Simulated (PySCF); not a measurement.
**C2H7FPSi+ (SMILES C=C(F)[SiH2][PH3+]): levels of theory compared**

Wanted: a comparison of 4 runs (HF/3-21G, HF/def2-SVPD, B3LYP/6-31G*) of C2H7FPSi+. The job is set up through a Python script.

The calculation is run with PySCF 2.14.0.

**1. The structure to begin with**

C2H7FPSi+ has 12 atoms, charge +1, and is taken as a singlet. SMILES: `C=C(F)[SiH2][PH3+]`. Geometry: relaxed at GFN2-xTB. This is one conformer, not always the lowest.

Bond lengths: C1–C2 1.321 Å, C2–F3 1.379 Å, C2–Si4 1.904 Å, Si4–P5 2.340 Å, C1–H6 1.074 Å, C1–H7 1.078 Å, Si4–H8 1.461 Å, Si4–H9 1.461 Å, P5–H10 1.373 Å, P5–H11 1.379 Å, P5–H12 1.373 Å. Some angles: C1–C2–F3 119.1°, C1–C2–Si4 132.4°, F3–C2–Si4 108.5°, C2–Si4–P5 90.7°, C2–C1–H6 120.7°, C2–C1–H7 121.7°, C2–Si4–H8 115.8°, C2–Si4–H9 115.8°, P5–Si4–H8 104.9°, P5–Si4–H9 104.9°.

**2. Energy and forces at HF/3-21G (run 1)**

File start.xyz:

```xyz
12

C      1.053260     1.056150     1.926040
C      0.567160     0.530900     0.815330
F      1.211490     0.774930    -0.379780
Si    -0.943220    -0.575400     0.471160
P     -0.434660    -0.606100    -1.812490
H      0.571880     0.883000     2.870910
H      1.939420     1.670330     1.921350
H     -0.823490    -1.966760     0.900180
H     -2.245730     0.080300     0.557730
H      0.781350    -1.134410    -2.169380
H     -1.277560    -1.317110    -2.640860
H     -0.399920     0.604160    -2.460190
```

File run.py:

```python
import pyscf.grad
from pyscf import gto

molecule = gto.M(
    atom='start.xyz',
    basis='3-21g',
    max_memory=1860,
    charge=1,
    verbose=4,
)

mf = molecule.RHF()
mf.conv_tol = 1e-10
mf.kernel()
if not mf.converged:
    mf = mf.newton().run(mf.mo_coeff, mf.mo_occ)

e_final = mf.e_tot
print('Final energy', e_final)
grad = mf.Gradients().kernel()
mf.analyze()
```

Run with:

```sh
$ OMP_NUM_THREADS=1 python run.py
```

Output:

```text
PySCF version 2.14.0

[... 93 lines left out ...]
MO #2   energy= -68.5346973063403  occ= 2
[... 12 lines left out ...]
MO #15  energy= -1.21723034402397  occ= 2
[... 12 lines left out ...]
MO #28  energy= -0.547677094600656 occ= 2
[... 12 lines left out ...]
MO #41  energy= 0.304612654019784  occ= 0
[... 12 lines left out ...]
MO #54  energy= 1.03000824991432   occ= 0
[... 12 lines left out ...]
MO #67  energy= 3.88442935094524   occ= 0
[... 83 lines left out ...]
WARN: System has nonzero charge 1; the dipole moment is origin-dependent.
Location of origin: [0. 0. 0.]

Dipole moment(X, Y, Z, Debye): -2.83121, -2.23598, -1.63602
```

Wall time 3.3 s (1 thread of Intel Xeon at 2.70GHz, shared host); peak memory 0.14 GiB.

**3. Energy and gradient at HF/def2-SVPD (run 2)**

File run.py:

```python
import pyscf.grad
from pyscf import gto

mol = gto.M(
    atom='''
C    1.053260   1.056150   1.926040
C    0.567160   0.530900   0.815330
F    1.211490   0.774930  -0.379780
Si  -0.943220  -0.575400   0.471160
P   -0.434660  -0.606100  -1.812490
H    0.571880   0.883000   2.870910
H    1.939420   1.670330   1.921350
H   -0.823490  -1.966760   0.900180
H   -2.245730   0.080300   0.557730
H    0.781350  -1.134410  -2.169380
H   -1.277560  -1.317110  -2.640860
H   -0.399920   0.604160  -2.460190
''',
    charge=1,
    max_memory=1860,
    basis='def2-svpd',
    verbose=4,
)

mf = mol.RHF()
mf.conv_tol = 1e-10
mf.kernel()
if not mf.converged:
    mf = mf.newton().run(mf.mo_coeff, mf.mo_occ)

e_final = mf.e_tot
print('E(%s) = %.9f' % ('HF', e_final))
grad = mf.Gradients().kernel()
mf.analyze()
```

Run with:

```sh
$ OMP_NUM_THREADS=1 python run.py
```

Output:

```text
PySCF version 2.14.0

[... 108 lines left out ...]
MO #17  energy= -0.996315138841481 occ= 2
[... 29 lines left out ...]
MO #47  energy= 0.128004640424333  occ= 0
[... 29 lines left out ...]
MO #77  energy= 0.401248617582077  occ= 0
[... 29 lines left out ...]
MO #107 energy= 0.878417512907405  occ= 0
[... 29 lines left out ...]
MO #137 energy= 1.9015780717209    occ= 0
[... 29 lines left out ...]
MO #167 energy= 4.1926980369729    occ= 0
[... 183 lines left out ...]
WARN: System has nonzero charge 1; the dipole moment is origin-dependent.
Location of origin: [0. 0. 0.]

Dipole moment(X, Y, Z, Debye): -2.60017, -2.15815, -2.12806
```

Wall time 57 s (1 thread of Intel Xeon at 2.70GHz, shared host); peak memory 0.86 GiB.

Run 3 isn't shown in full; the table further down has it.

**4. Energy and forces at B3LYP/6-31G(d) (Cartesian functions) (run 4)**

File job.py:

```python
from pyscf import gto, dft

mol = gto.M(
    atom='''
C      1.990373     1.995834     3.639688
C      1.071777     1.003256     1.540750
F      2.289384     1.464405    -0.717680
Si    -1.782427    -1.087348     0.890363
P     -0.821388    -1.145363    -3.425110
H      1.080697     1.668628     5.425234
H      3.664973     3.156466     3.630825
H     -1.556171    -3.716638     1.701094
H     -4.243815     0.151745     1.053957
H      1.476538    -2.143724    -4.099534
H     -2.414239    -2.488977    -4.990502
H     -0.755739     1.141697    -4.649085
''',
    max_memory=1860,
    cart=True,
    unit='bohr',
    charge=1,
    verbose=4,
    basis='6-31g*',
    spin=0,
)

mf = dft.RKS(mol)
mf.xc = 'b3lyp'
mf.conv_tol = 1e-10
mf.grids.level = 5
mf.kernel()
if not mf.converged:
    mf = mf.newton().run(mf.mo_coeff, mf.mo_occ)

e_tot = mf.e_tot
print(f'total energy: {e_tot:.8f} hartree')
grad = mf.nuc_grad_method().kernel()
mf.analyze()
```

Run with:

```sh
$ OMP_NUM_THREADS=1 python job.py
```

Output:

```text
PySCF version 2.14.0

[... 110 lines left out ...]
MO #7   energy= -5.50616412603943  occ= 2
[... 17 lines left out ...]
MO #25  energy= -0.564329498926621 occ= 2
[... 17 lines left out ...]
MO #43  energy= 0.0903629442607468 occ= 0
[... 17 lines left out ...]
MO #61  energy= 0.559939457087157  occ= 0
[... 17 lines left out ...]
MO #79  energy= 1.55840830708559   occ= 0
[... 17 lines left out ...]
MO #97  energy= 4.34355068200564   occ= 0
[... 113 lines left out ...]
WARN: System has nonzero charge 1; the dipole moment is origin-dependent.
Location of origin: [0. 0. 0.]

Dipole moment(X, Y, Z, Debye): -2.43878, -2.09347, -2.40307
```

It took 53 s on 1 thread of Intel Xeon at 2.70GHz, shared host; peak memory 0.96 GiB.

**5. Overview of the runs**

```
run                               level  integration grid  Cartesian functions  energy (Eh)  HOMO energy (eV)  LUMO energy (eV)  HOMO–LUMO gap (eV)  wall time
  1                            HF/3-21G                 –                   no  -804.363716            -14.90             -2.50               12.40      3.3 s
  2                        HF/def2-SVPD                 –                   no  -808.317860            -14.94             -2.46               12.48       57 s
  3  B3LYP/6-31G* (spherical functions)                 5                   no  -810.795357            -11.73             -5.88                5.85       62 s
  4  B3LYP/6-31G* (Cartesian functions)                 5                  yes  -810.802007            -11.73             -5.88                5.85       53 s
```

**6. Summary of results**

```
                       quantity          value
            run 4: total energy  -810.80201 Eh
             run 4: HOMO energy      -11.73 eV
             run 4: LUMO energy       -5.88 eV
           run 4: HOMO–LUMO gap        5.85 eV
run 4: largest force on an atom     1.204 eV/Å
```

In words: The HOMO–LUMO gap runs from 5.85 eV (B3LYP/6-31G*) to 12.48 eV (HF/def2-SVPD). The two ends differ in method and basis. All runs together took 2.9 min, the longest 62 s.
